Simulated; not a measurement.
# Si7Ge9: gaps at several levels of theory, part 2 of 3

Aim: the gap, band edges and levels at named points of Si7Ge9.

DFT PBEsol, scalar-relativistic, plane waves, PAW. The steps go on from the part before.

## (3) The relaxation

input.yaml: that of step 2 with these lines changed.

```diff
@@ -25,3 +25,3 @@
 kpoints:
-  mp_grid: { grid: [4, 4, 4] }
+  mp_grid: { grid: [6, 6, 6] }
 hamiltonian:
@@ -29,3 +29,3 @@
 scf:
-  occupations: { method: gaussian, width: 0.1 }
+  occupations: { method: gaussian, width: 0.02 }
 output:
@@ -34 +34,6 @@
   eigenvalues: true
+relax:
+  adjacent_minimum: "off"
+  f_tol: 0.005
+  max_steps: 80
+  cell: { stress_tol: 0.05 }
```

Run with:

```
$ dft run input.yaml --threads 4 --pin off --max-ram 10240MiB --backend cpu --events-out ev --progress --plain --runs-dir out
```

Log:

```text
Warning: RAYON_NUM_THREADS=4 ignored (pool sized by the plan → 4); use --threads N
Engine: dft, aarch64-unknown-linux-gnu
Pseudopotentials: kind: paw
Pseudopotential: Si, paw, valence charge 4, recommended cutoff 420 eV (normal), Si.paw
Pseudopotential: Ge, paw, valence charge 14, recommended cutoff 420 eV (normal), Ge.paw
Functional definition: PBEsol
  exchange = pbesol_x
  correlation = pbesol_c
Crystal: 16 atoms, lattice volume = 343.182 Å³
Basis set: ecut = 420 eV, 6735 PW (Γ), exchange–correlation on 108×108×108 points (8 copies of the dense FFT grid, shifted against one another)
Bands: 93, of which v1, the nominal top of the filled ones, is band 77 counted from 1 (76 counted from 0)
Symmetry: 1 space group operations
Space group: P1 (ITA 1), of the structure as read, at distance tolerance 7.0e-5 Å
k-points: 112 of 216 (time reversal used)
Non-local potential: Si, projectors of the file, l = 0: 2, l = 1: 2, l = 2: 2
Non-local potential: Ge, projectors of the file, l = 0: 2, l = 1: 2, l = 2: 3, l = 3: 1
PAW form: soft (Blöchl's): semilocal exchange-correlation on the pseudo side does not see the compensation charge
PAW frozen core: Si, regenerated for the run's functional, and the local potential with it (the file was generated under x = pbe(κ = 0.804, μ = 0.2195149727645171), c = pbe(β = 0.06672455060314922))
PAW frozen core: Ge, regenerated for the run's functional, and the local potential with it (the file was generated under x = pbe(κ = 0.804, μ = 0.2195149727645171), c = pbe(β = 0.06672455060314922))
PAW one-centre angular grid: Si, 110 points (default); XC on 64 Gauss nodes
PAW one-centre angular grid: Ge, 590 points (default); XC on 64 Gauss nodes
Initial density: superposition of atomic densities (neutral atoms: chi_scale 0, normalization atom), corrected by the library's trained network
Initial wavefunctions: pseudopotential atomic-orbital guess
Functional: x = pbesol(κ = 0.804, μ = 0.12345679012345678), c = pbesol(β = 0.046)
SCF iter   1: F=—  HF=-42631.625505 eV  |F-HF|=—  |Δ(HF+E_count)|=         —  Δρ=2.75e-3  dr2=3.52e-2  ethr=1.77e-3  ⟨swp⟩=6.1  Hψ=39150  notcnv=0  defer=93
preconditioner: auto → Resta (q_TF=auto, 2.387 Å⁻¹)  ε∞=2.7  [insulator: Δε(μ)=0.397 eV  Ē_g=19.158 eV  σ=0.020 eV  W_gap=1.00  n_scr=64 (ndim 8)  ℏωp=24.9 eV  f_vac=0.008  D(μ)=0.00/eV (n_scr^D=0)  ε∞_Penn≈2.7]
SCF iter   2: F=—  HF=-42631.612977 eV  |F-HF|=—  |Δ(HF+E_count)|=   1.25e-2  Δρ=1.60e-3  dr2=1.03e-2  ethr=2.28e-5  ⟨swp⟩=2.1  Hψ=13539  notcnv=0  defer=915
SCF iter   3: F=—  HF=-42631.612693 eV  |F-HF|=—  |Δ(HF+E_count)|=   2.84e-4  Δρ=6.10e-4  dr2=1.22e-3  ethr=6.70e-6  ⟨swp⟩=2.0  Hψ=18854  notcnv=0  defer=915
SCF iter   4: F=—  HF=-42631.611704 eV  |F-HF|=—  |Δ(HF+E_count)|=   9.88e-4  Δρ=1.88e-4  dr2=1.35e-4  ethr=7.90e-7  ⟨swp⟩=2.0  Hψ=18051  notcnv=0  defer=915
SCF iter   5: F=—  HF=-42631.611783 eV  |F-HF|=—  |Δ(HF+E_count)|=   7.88e-5  Δρ=5.52e-5  dr2=9.62e-6  ethr=8.79e-8  ⟨swp⟩=2.0  Hψ=18041  notcnv=0  defer=915
SCF iter   6: F=—  HF=-42631.611726 eV  |F-HF|=—  |Δ(HF+E_count)|=   5.75e-5  Δρ=2.21e-5  dr2=1.49e-6  ethr=6.25e-9  ⟨swp⟩=2.0  Hψ=18051  notcnv=0  defer=915
SCF iter   7: F=—  HF=-42631.611726 eV  |F-HF|=—  |Δ(HF+E_count)|=   1.08e-7  Δρ=6.33e-6  dr2=1.43e-7  ethr=9.67e-10  ⟨swp⟩=2.0  Hψ=18051  notcnv=0  defer=915
SCF iter   8: F=-42631.611726 eV  HF=-42631.611726 eV  |F-HF|=1.09e-10  |Δ(HF+E_count)|=   1.06e-8  Δρ=1.19e-6  dr2=5.69e-9  ethr=6.49e-11  ⟨swp⟩=9.9  Hψ=41097  notcnv=0
SCF 1 converged in 8 iterations: F = -42631.611726 eV  dr2 = 5.69e-9
relax step   1: F+E_penalty+E_count = -42631.61172569 eV  Δ(F+E_penalty+E_count) = +0.000e0 eV  max|allowed force component| = 5.230e-1 eV/Å  Δτ_max = 0.0000 Å  P = +0.145 GPa  Ω = 343.182 Å³  (8 SCF iters, dr2 threshold 1.00e-7 eV, accepted)
Crystal: 16 atoms, lattice volume = 343.718 Å³
Initial density: handed on by an earlier stage of this run
Initial wavefunctions: those handed on with the density
iter 1 solved again at ethr=1.71e-5 eV; its pass at ethr=3.10e-3 eV (dr2=2.63e-2 eV) is discarded
SCF iter   1: F=—  HF=-42631.717126 eV  |F-HF|=—  |Δ(HF+E_count)|=         —  Δρ=2.77e-3  dr2=2.83e-2  ethr=1.71e-5  ⟨swp⟩=3.7  Hψ=41176  notcnv=0  defer=11
preconditioner: auto → Resta (q_TF=auto, 2.387 Å⁻¹)  ε∞=2.7  [insulator: Δε(μ)=0.340 eV  Ē_g=19.142 eV  σ=0.020 eV  W_gap=1.00  n_scr=64 (ndim 8)  ℏωp=24.9 eV  f_vac=0.004  D(μ)=0.00/eV (n_scr^D=0)  ε∞_Penn≈2.7]
SCF iter   2: F=—  HF=-42631.711463 eV  |F-HF|=—  |Δ(HF+E_count)|=   5.66e-3  Δρ=1.43e-3  dr2=5.11e-3  ethr=1.71e-5  ⟨swp⟩=3.6  Hψ=15180  notcnv=0  defer=17
SCF iter   3: F=—  HF=-42631.710564 eV  |F-HF|=—  |Δ(HF+E_count)|=   8.99e-4  Δρ=3.95e-4  dr2=5.08e-4  ethr=3.32e-6  ⟨swp⟩=2.0  Hψ=12395  notcnv=0  defer=18
SCF iter   4: F=—  HF=-42631.710460 eV  |F-HF|=—  |Δ(HF+E_count)|=   1.04e-4  Δρ=8.02e-5  dr2=2.63e-5  ethr=3.30e-7  ⟨swp⟩=2.0  Hψ=19130  notcnv=0  defer=18
SCF iter   5: F=—  HF=-42631.710454 eV  |F-HF|=—  |Δ(HF+E_count)|=   6.28e-6  Δρ=3.55e-5  dr2=4.24e-6  ethr=1.71e-8  ⟨swp⟩=2.0  Hψ=19004  notcnv=0  defer=18
SCF iter   6: F=-42631.710455 eV  HF=-42631.710455 eV  |F-HF|=2.76e-7  |Δ(HF+E_count)|=   1.09e-6  Δρ=1.06e-5  dr2=4.40e-7  ethr=1.04e-9  ⟨swp⟩=7.9  Hψ=43981  notcnv=0
SCF 2 converged in 6 iterations: F = -42631.710455 eV  dr2 = 4.40e-7
relax step   2: F+E_penalty+E_count = -42631.71045541 eV  Δ(F+E_penalty+E_count) = -9.873e-2 eV  max|allowed force component| = 7.995e-2 eV/Å  Δτ_max = 0.0393 Å  P = -0.050 GPa  Ω = 343.718 Å³  energy of the carried Pulay correction = -8.349e-5 eV  (6 SCF iters, dr2 threshold 1.60e-6 eV, accepted)
Crystal: 16 atoms, lattice volume = 343.554 Å³
iter 1 solved again at ethr=5.22e-7 eV; its pass at ethr=3.10e-3 eV (dr2=8.03e-4 eV) is discarded
SCF iter   1: F=—  HF=-42631.713323 eV  |F-HF|=—  |Δ(HF+E_count)|=         —  Δρ=4.11e-4  dr2=8.41e-4  ethr=5.22e-7  ⟨swp⟩=2.6  Hψ=36239  notcnv=0  defer=2
preconditioner: auto → Resta (q_TF=auto, 2.387 Å⁻¹)  ε∞=2.7  [insulator: Δε(μ)=0.331 eV  Ē_g=19.139 eV  σ=0.020 eV  W_gap=1.00  n_scr=64 (ndim 8)  ℏωp=24.9 eV  f_vac=0.004  D(μ)=0.00/eV (n_scr^D=0)  ε∞_Penn≈2.7]
SCF iter   2: F=—  HF=-42631.713132 eV  |F-HF|=—  |Δ(HF+E_count)|=   1.91e-4  Δρ=2.23e-4  dr2=1.66e-4  ethr=5.22e-7  ⟨swp⟩=2.0  Hψ=12396  notcnv=0
SCF iter   3: F=—  HF=-42631.713029 eV  |F-HF|=—  |Δ(HF+E_count)|=   1.04e-4  Δρ=5.84e-5  dr2=1.36e-5  ethr=1.08e-7  ⟨swp⟩=2.0  Hψ=12600  notcnv=0
SCF iter   4: F=—  HF=-42631.713026 eV  |F-HF|=—  |Δ(HF+E_count)|=   2.48e-6  Δρ=1.36e-5  dr2=8.35e-7  ethr=8.86e-9  ⟨swp⟩=2.0  Hψ=19035  notcnv=0
SCF iter   5: F=-42631.713026 eV  HF=-42631.713026 eV  |F-HF|=1.56e-8  |Δ(HF+E_count)|=   1.79e-7  Δρ=5.35e-6  dr2=1.10e-7  ethr=2.59e-10  ⟨swp⟩=8.5  Hψ=44961  notcnv=0
SCF 3 converged in 5 iterations: F = -42631.713026 eV  dr2 = 1.10e-7
relax step   3: F+E_penalty+E_count = -42631.71302592 eV  Δ(F+E_penalty+E_count) = -2.571e-3 eV  max|allowed force component| = 1.033e-2 eV/Å  Δτ_max = 0.0071 Å  P = -0.002 GPa  Ω = 343.554 Å³  energy of the carried Pulay correction = -5.794e-5 eV  (5 SCF iters, dr2 threshold 3.99e-7 eV, accepted)
Crystal: 16 atoms, lattice volume = 343.538 Å³
iter 1 solved again at ethr=5.22e-9 eV; its pass at ethr=3.10e-3 eV (dr2=8.04e-6 eV) is discarded
SCF iter   1: F=—  HF=-42631.713095 eV  |F-HF|=—  |Δ(HF+E_count)|=         —  Δρ=5.25e-5  dr2=9.48e-6  ethr=5.22e-9  ⟨swp⟩=2.9  Hψ=39734  notcnv=0
preconditioner: auto → Resta (q_TF=auto, 2.387 Å⁻¹)  ε∞=2.7  [insulator: Δε(μ)=0.335 eV  Ē_g=19.143 eV  σ=0.020 eV  W_gap=1.00  n_scr=64 (ndim 8)  ℏωp=24.9 eV  f_vac=0.004  D(μ)=0.00/eV (n_scr^D=0)  ε∞_Penn≈2.7]
SCF iter   2: F=—  HF=-42631.713071 eV  |F-HF|=—  |Δ(HF+E_count)|=   2.45e-5  Δρ=2.66e-5  dr2=1.76e-6  ethr=5.22e-9  ⟨swp⟩=2.0  Hψ=12462  notcnv=0
SCF iter   3: F=—  HF=-42631.713070 eV  |F-HF|=—  |Δ(HF+E_count)|=   3.69e-7  Δρ=6.14e-6  dr2=1.29e-7  ethr=1.15e-9  ⟨swp⟩=2.0  Hψ=13256  notcnv=0
SCF iter   4: F=—  HF=-42631.713070 eV  |F-HF|=—  |Δ(HF+E_count)|=   2.48e-8  Δρ=1.75e-6  dr2=1.09e-8  ethr=8.38e-11  ⟨swp⟩=2.0  Hψ=19040  notcnv=0
SCF iter   5: F=-42631.713070 eV  HF=-42631.713070 eV  |F-HF|=1.02e-10  |Δ(HF+E_count)|=   4.13e-9  Δρ=5.27e-7  dr2=1.32e-9  ethr=4.33e-12  ⟨swp⟩=7.8  Hψ=40228  notcnv=0
SCF 4 converged in 5 iterations: F = -42631.713070 eV  dr2 = 1.32e-9
relax step   4: F+E_penalty+E_count = -42631.71307022 eV  Δ(F+E_penalty+E_count) = -4.430e-5 eV  max|allowed force component| = 1.039e-3 eV/Å  Δτ_max = 0.0009 Å  P = +0.001 GPa  Ω = 343.538 Å³  energy of the carried Pulay correction = -5.539e-5 eV  (5 SCF iters, dr2 threshold 6.67e-9 eV, accepted)
Initial wavefunctions: pseudopotential atomic-orbital guess (no wavefunctions were taken with the density)
iter 1 solved again at ethr=2.81e-7 eV; its pass at ethr=3.10e-3 eV (dr2=4.33e-4 eV) is discarded
SCF iter   1: F=—  HF=-42631.712878 eV  |F-HF|=—  |Δ(HF+E_count)|=         —  Δρ=1.23e-4  dr2=1.08e-6  ethr=2.81e-7  ⟨swp⟩=3.4  Hψ=63808  notcnv=0
preconditioner: auto → Resta (q_TF=auto, 2.387 Å⁻¹)  ε∞=2.7  [insulator: Δε(μ)=0.335 eV  Ē_g=19.142 eV  σ=0.020 eV  W_gap=1.00  n_scr=64 (ndim 8)  ℏωp=24.9 eV  f_vac=0.004  D(μ)=0.00/eV (n_scr^D=0)  ε∞_Penn≈2.7]
SCF iter   2: F=—  HF=-42631.713059 eV  |F-HF|=—  |Δ(HF+E_count)|=   1.81e-4  Δρ=6.22e-5  dr2=2.77e-7  ethr=7.04e-10  ⟨swp⟩=2.4  Hψ=18452  notcnv=0
SCF iter   3: F=—  HF=-42631.713139 eV  |F-HF|=—  |Δ(HF+E_count)|=   8.05e-5  Δρ=3.81e-6  dr2=1.07e-8  ethr=1.80e-10  ⟨swp⟩=2.0  Hψ=18077  notcnv=0
SCF iter   4: F=—  HF=-42631.713139 eV  |F-HF|=—  |Δ(HF+E_count)|=   1.69e-7  Δρ=4.04e-7  dr2=6.69e-10  ethr=6.95e-12  ⟨swp⟩=2.0  Hψ=19040  notcnv=0
SCF iter   5: F=-42631.713139 eV  HF=-42631.713139 eV  |F-HF|=5.82e-11  |Δ(HF+E_count)|=  1.02e-10  Δρ=1.32e-7  dr2=6.18e-11  ethr=1.00e-12  ⟨swp⟩=4.7  Hψ=33303  notcnv=0
SCF 5 converged in 5 iterations: F = -42631.713139 eV  dr2 = 6.18e-11
relax step   5: F+E_penalty+E_count = -42631.71313926 eV  Δ(F+E_penalty+E_count) = -6.904e-5 eV  max|allowed force component| = 1.032e-3 eV/Å  Δτ_max = 0.0000 Å  P = +0.001 GPa  Ω = 343.538 Å³  stress off target by 1.40e-3 GPa  SCF on the basis re-selected at this cell (its energy is not comparable with the rows above)  (5 SCF iters)
basis re-selected at this cell: Δ(F+E_penalty+E_count) = -6.904e-5 eV, ΔP = +0.000 GPa vs the last step (what re-selecting the basis moved, of the pressure what is left beyond the Pulay correction that the steps carried, after the strain that the cell walked since its last selection, with what the two solves' SCF thresholds leave and, on support functions, any second-order correction that the steps lacked; it is no measure of the basis error at this ecutwfc). This SCF's stress stands 1.40e-3 GPa from its target on what of the cell is left free (relax.cell.stress_tol is 5.00e-2 GPa) and its largest allowed force component is 1.03e-3 eV/Å (relax.f_tol is 5.00e-3 eV/Å): within both
SCF converged after 5 iterations
Free energy (F): -42631.713139 eV
Harris-Foulkes:  -42631.713139 eV  (|F-HF|=5.82e-11)
Internal energy: -42631.713139 eV  (E = F + TS)
E sigma→0 (E₀):  -42631.713139 eV
Fermi energy:    7.709802 eV
--- Per-component energies (eV) ---
  E_band       = -1384.338486
  E_kinetic    = 1285.769828
  E_local      = -25291.774619  (includes V_loc(G=0)·N_el)
  E_nonlocal   = 3965.938577
  E_hartree    = 11204.335754
  E_xc         = -1057.529493
  E_vxc        = -910.609307  (∫ρ·V_xc dr)
  E_paw        = -21307.113897  (= ΣΔE_a)
  E_vpaw       = -2842.337565  (= ΣTr[D̂ρ^β])
  E_aug_tail   = 0.002610  (compensation charges beyond the density's cutoff)
  E_ewald      = -11439.824249
  E_core_change = 8.482351  (= ΣΔE_core)
  E_smearing   = -0.000000  (= −TS)
  E_closure    = 0.000000  (closes the sum)
  Σ components = -42631.713139   (vs F -42631.713139, Δ=0.00e0)
--- Forces (eV/Å), atoms counted from 1 ---
  atom   1  Si    -0.00059167     0.00055564    -0.00048871
  atom   2  Ge     0.00011683    -0.00010082    -0.00000846
  atom   3  Ge    -0.00004523     0.00021380     0.00049131
  atom   4  Si     0.00029497    -0.00025396    -0.00040557
  atom   5  Ge     0.00009144    -0.00023489     0.00007255
  atom   6  Ge     0.00014792    -0.00005831     0.00014997
  atom   7  Si    -0.00021107     0.00092821     0.00052661
  atom   8  Ge     0.00011379     0.00005331    -0.00010787
  atom   9  Ge    -0.00005410     0.00021603     0.00015235
  atom  10  Ge    -0.00007342     0.00001519     0.00017468
  atom  11  Si     0.00037222    -0.00103216    -0.00027835
  atom  12  Ge     0.00012542     0.00019766     0.00018267
  atom  13  Ge     0.00024960    -0.00003640     0.00001337
  atom  14  Si     0.00013164    -0.00004859    -0.00003946
  atom  15  Si    -0.00036824    -0.00061792    -0.00067652
  atom  16  Si    -0.00030034     0.00020305     0.00024107
  max |Σ_I F_I| component: 3.66e-7 eV/Å
--- Stress (GPa, compression-positive) ---
        0.001079      -0.000016       0.000011
       -0.000016       0.001276       0.000083
        0.000011       0.000083       0.001345
  P = ⅓ Tr σ = 0.0012 GPa (0.012 kbar)
--- Band table (eV; the first three rows and the last of 112) ---
  k-point 0: bands = ["-17.0594", "-17.0528", "-17.0443", "-17.0318", "-17.0246", "-17.0130", "-17.0049", "-16.9950", "-16.9855", "-16.9626", "-16.9471", "-16.9440", "-16.9402", "-16.9327", "-16.9293", "-16.9220", "-16.9179", "-16.9070", "-16.9032", "-16.8993", "-16.8910", "-16.8840", "-16.8786", "-16.8732", "-16.8703", "-16.8625", "-16.8553", "-16.8515", "-16.8446", "-16.8381", "-16.8358", "-16.8311", "-16.8253", "-16.8129", "-16.8035", "-16.7994", "-16.7924", "-16.7783", "-16.7758", "-16.7719", "-16.7693", "-16.7574", "-16.7311", "-16.7203", "-16.7105", "-4.9588", "-2.9663", "-2.8034", "-2.7208", "-2.5274", "-1.1468", "-1.1212", "-0.9428", "-0.8874", "-0.8412", "-0.6077", "0.0115", "0.2354", "0.2881", "0.3915", "4.4772", "4.4880", "4.5082", "4.5240", "4.5471", "4.5553", "6.0442", "6.0774", "6.1513", "6.1628", "6.2293", "6.2672", "6.2837", "6.3654", "7.5056", "7.5169", "7.5424", "7.8772", "7.9261", "7.9661", "8.0088", "8.1459", "8.1788", "8.2305", "8.4057", "8.5077", "8.6429", "9.0291", "10.0041", "10.0451", "10.0567", "10.8376", "10.9094"]
  k-point 1: bands = ["-17.0599", "-17.0550", "-17.0456", "-17.0317", "-17.0244", "-17.0147", "-17.0033", "-16.9950", "-16.9812", "-16.9621", "-16.9456", "-16.9430", "-16.9396", "-16.9322", "-16.9290", "-16.9218", "-16.9178", "-16.9069", "-16.9041", "-16.8991", "-16.8918", "-16.8842", "-16.8790", "-16.8734", "-16.8703", "-16.8647", "-16.8550", "-16.8519", "-16.8442", "-16.8378", "-16.8365", "-16.8300", "-16.8250", "-16.8131", "-16.8043", "-16.8010", "-16.7920", "-16.7817", "-16.7755", "-16.7733", "-16.7688", "-16.7567", "-16.7295", "-16.7192", "-16.7101", "-4.8717", "-3.0880", "-2.9151", "-2.6869", "-2.5153", "-1.7032", "-1.4557", "-1.3251", "-0.4946", "-0.2922", "-0.1215", "0.1166", "0.3866", "0.4632", "0.7253", "4.2028", "4.2105", "4.2357", "4.5583", "4.6070", "4.6267", "5.4609", "5.5037", "5.5888", "5.9464", "6.0316", "6.0787", "6.2652", "6.2742", "6.3985", "7.3686", "7.3779", "8.0170", "8.1582", "8.2388", "8.3298", "8.5938", "8.7098", "8.8192", "8.8997", "9.0054", "9.1408", "9.4192", "10.2599", "10.2847", "10.5215", "10.8224", "10.8990"]
  k-point 2: bands = ["-17.0609", "-17.0587", "-17.0484", "-17.0317", "-17.0237", "-17.0167", "-17.0013", "-16.9942", "-16.9742", "-16.9620", "-16.9441", "-16.9400", "-16.9368", "-16.9308", "-16.9282", "-16.9214", "-16.9169", "-16.9078", "-16.9051", "-16.8982", "-16.8933", "-16.8851", "-16.8799", "-16.8747", "-16.8712", "-16.8689", "-16.8548", "-16.8504", "-16.8439", "-16.8379", "-16.8372", "-16.8277", "-16.8235", "-16.8136", "-16.8061", "-16.8052", "-16.7917", "-16.7869", "-16.7780", "-16.7727", "-16.7682", "-16.7555", "-16.7274", "-16.7170", "-16.7092", "-4.6135", "-3.6483", "-2.7931", "-2.5885", "-2.4283", "-2.1514", "-1.8919", "-1.7679", "0.0533", "0.1732", "0.2680", "0.5118", "0.6360", "0.7248", "1.7952", "3.7738", "3.7794", "3.7931", "4.5000", "4.5165", "4.5463", "4.7767", "4.7840", "4.8375", "4.8580", "5.5605", "5.6368", "5.6759", "6.4222", "6.4317", "7.0356", "7.0441", "8.2966", "8.4236", "8.5191", "8.5991", "9.0381", "9.1127", "9.3619", "9.5102", "10.0330", "10.1386", "10.2449", "10.7365", "10.7489", "11.1238", "11.1496", "11.3198"]
  k-point 111: bands = ["-17.0616", "-17.0530", "-17.0452", "-17.0321", "-17.0239", "-17.0127", "-17.0038", "-16.9945", "-16.9840", "-16.9609", "-16.9472", "-16.9430", "-16.9388", "-16.9328", "-16.9294", "-16.9223", "-16.9173", "-16.9078", "-16.9045", "-16.8996", "-16.8910", "-16.8843", "-16.8791", "-16.8734", "-16.8718", "-16.8635", "-16.8572", "-16.8526", "-16.8436", "-16.8375", "-16.8351", "-16.8319", "-16.8255", "-16.8134", "-16.8030", "-16.7988", "-16.7898", "-16.7768", "-16.7749", "-16.7710", "-16.7693", "-16.7574", "-16.7316", "-16.7220", "-16.7118", "-4.3100", "-4.0712", "-2.5938", "-2.5003", "-2.3817", "-2.2804", "-2.1884", "-2.0702", "0.2866", "0.3967", "0.5419", "0.6502", "0.7814", "0.8568", "3.0286", "3.3269", "3.7563", "3.7809", "3.8210", "3.8654", "3.8907", "3.9226", "5.0699", "5.0874", "5.1488", "5.2205", "5.2532", "5.3223", "6.5676", "6.6038", "6.8085", "6.8256", "8.6786", "8.6823", "8.7222", "8.7680", "8.8737", "8.9328", "9.0587", "9.2111", "10.8826", "10.9462", "11.2097", "11.2456", "11.7374", "11.7679", "11.8142", "11.8852"]
--- Relaxed structure (4 steps of the walk, 4 accepted, 1 SCFs on fresh bases) ---
  F+E_penalty+E_count = -42631.71313926 eV   max|allowed force component| = 1.032e-3 eV/Å   (the final SCF, on the basis selected at the relaxed cell)
  cell:  # Å, volume = 343.5380 Å³
    - [0.0006837537879735107, 5.558694010846145, 5.558991763119903]
    - [5.5594275276103735, -3.745575613877954e-5, 5.559712972664015]
    - [5.558688084432297, 5.558675777212181, 0.0007019874219381363]
  atoms:
    - { symbol: Si, position: [0.37380532817574647, 0.37917832084208286, 0.37357529405873] }
    - { symbol: Ge, position: [0.3793712712909944, 0.37364147213743143, 0.8734233415221231] }
    - { symbol: Ge, position: [0.3780697893818424, 0.8719017278918447, 0.3720885387760099] }
    - { symbol: Si, position: [0.37793382109049767, 0.8721271055422388, 0.8776743593305087] }
    - { symbol: Ge, position: [0.871882218350549, 0.378120396032011, 0.3778458217110904] }
    - { symbol: Ge, position: [0.8719632622900578, 0.37809331774275134, 0.8721481119223108] }
    - { symbol: Si, position: [0.8761476401041383, 0.870890822720586, 0.37645256766013113] }
    - { symbol: Ge, position: [0.8705389817963834, 0.8763468052007953, 0.8765553645565936] }
    - { symbol: Ge, position: [0.25152679594758565, 0.25134654736809536, 0.2516663781361401] }
    - { symbol: Ge, position: [0.25289098888780726, 0.2469545490456219, 0.7469992911619985] }
    - { symbol: Si, position: [0.24867537199876755, 0.7485504567675927, 0.2486073092955135] }
    - { symbol: Ge, position: [0.25144673664728645, 0.7517042126784849, 0.7513807526808394] }
    - { symbol: Ge, position: [0.7470509920116191, 0.24699220609461794, 0.2528935362671271] }
    - { symbol: Si, position: [0.7502216214909572, 0.24990722701793083, 0.7500470800141672] }
    - { symbol: Si, position: [0.7513053740588483, 0.7515232274303274, 0.2514328091387239] }
    - { symbol: Si, position: [0.7471698064769208, 0.752721605487587, 0.7472094437679934] }
```

Run time: 8.3 min. Hardware: 4 threads of Arm Neoverse V2, shared host; peak memory 2.5 GiB.

The steps of the relaxation:

| step | energy from step 1 (eV/cell) | largest force component (eV/Å) | pressure (GPa) | volume (Å³) |
| --- | --- | --- | --- | --- |
| 1 | 0.0000 | 0.5230 | 0.15 | 343.18 |
| 2 | -0.0987 | 0.0799 | -0.05 | 343.72 |
| 3 | -0.1013 | 0.0103 | 0.00 | 343.55 |
| 4 | -0.1013 | 0.0010 | 0.00 | 343.54 |
| 5 | -0.1014 | 0.0010 | 0.00 | 343.54 |

Step 1 is the start. Step 5 repeats the geometry before it on a plane-wave basis chosen anew for that cell, so its energy need not be comparable with the rows above.

|  | before | after | change |
| --- | --- | --- | --- |
| a (Å) | 7.859 | 7.861 | 0.0 % |
| b (Å) | 7.859 | 7.862 | 0.0 % |
| c (Å) | 7.859 | 7.861 | 0.0 % |
| volume (Å³/atom) | 21.45 | 21.47 | +0.1 % |
| shortest distance (Å) | 2.406 | 2.370 | -1.5 % |
| space group (0.01 Å) | P1 | P1 | same |

[end of part 2 of 3]
